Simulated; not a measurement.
# C₂H₄N₂, SMILES NC1=CN1: energies of removing a hydrogen

With the Python package of the program (0.2.0).

Notebook, run cell by cell (the value of a cell's last expression is shown):

In [1]:
```python
import dft as az
```

In [2]:
```python
def single_point(molecule, charge=0, unpaired=0):
    calc = (
        molecule.calculation()
        .basis(gaussian="def2-SVPD")
        .functional("r2scan0")
    )
    if charge:
        calc = calc.charge(charge)
    if unpaired:
        calc = calc.spin("collinear", total=unpaired)
    return calc.run(threads=1, backend="cpu").report["free_energy_ev"]

def without(molecule, index):
    rest = az.Crystal.molecule()
    for i, site in enumerate(molecule.cartesian_sites):
        if i != index:
            rest = rest.atom(site.symbol, site.position_ang)
    return rest
```

In [3]:
```python
geometry_ang = [
    ("N", [-0.8016, 1.0568, -0.0155]),
    ("C", [-0.0416, 0.0634, -0.0239]),
    ("C", [0.9965, -0.5844, 0.2928]),
    ("N", [0.1833, -1.1949, -0.4633]),
    ("H", [-1.3963, 1.1499, -0.8986]),
    ("H", [-0.3847, 1.9935, 0.1885]),
    ("H", [1.9829, -0.7106, 0.8112]),
    ("H", [-0.4463, -1.8307, 0.053]),
]
geometry = az.Crystal.molecule()
for symbol, xyz in geometry_ang:
    geometry = geometry.atom(symbol, xyz)
```

In [4]:
```python
whole = single_point(geometry, 0)
hydrogen = single_point(az.Crystal.molecule().atom("H", (0, 0, 0)), 0, 1)
print(f"E(molecule) = {whole:.5f} eV, E(H) = {hydrogen:.5f} eV")
for index in [5, 6, 7]:
    radical = single_point(without(geometry, index), 0, 1)
    print(f"H{index}: homolysis {(radical + hydrogen - whole):.3f} eV")
    anion = single_point(without(geometry, index), -1)
    print(f"H{index}: loss of a proton {(anion - whole):.3f} eV")
```
```text
E(molecule) = -5106.45220 eV, E(H) = -13.58464 eV
H5: homolysis 2.605 eV
H5: loss of a proton 16.020 eV
H6: homolysis 3.815 eV
H6: loss of a proton 17.691 eV
H7: homolysis 2.107 eV
H7: loss of a proton 18.108 eV
```

Caveats:
- The settings weren't tested for convergence.
- The geometry is a force-field or estimated start, not a minimum of this method, and the basis set is short of its limit. All parts are taken at fixed geometry, without zero-point energy.
- The whole script took 27 s on 1 thread of INTEL(R) XEON(R) PLATINUM 8581C CPU @ 2.10GHz (Emerald Rapids) (shared host), peak memory 0.31 GiB.
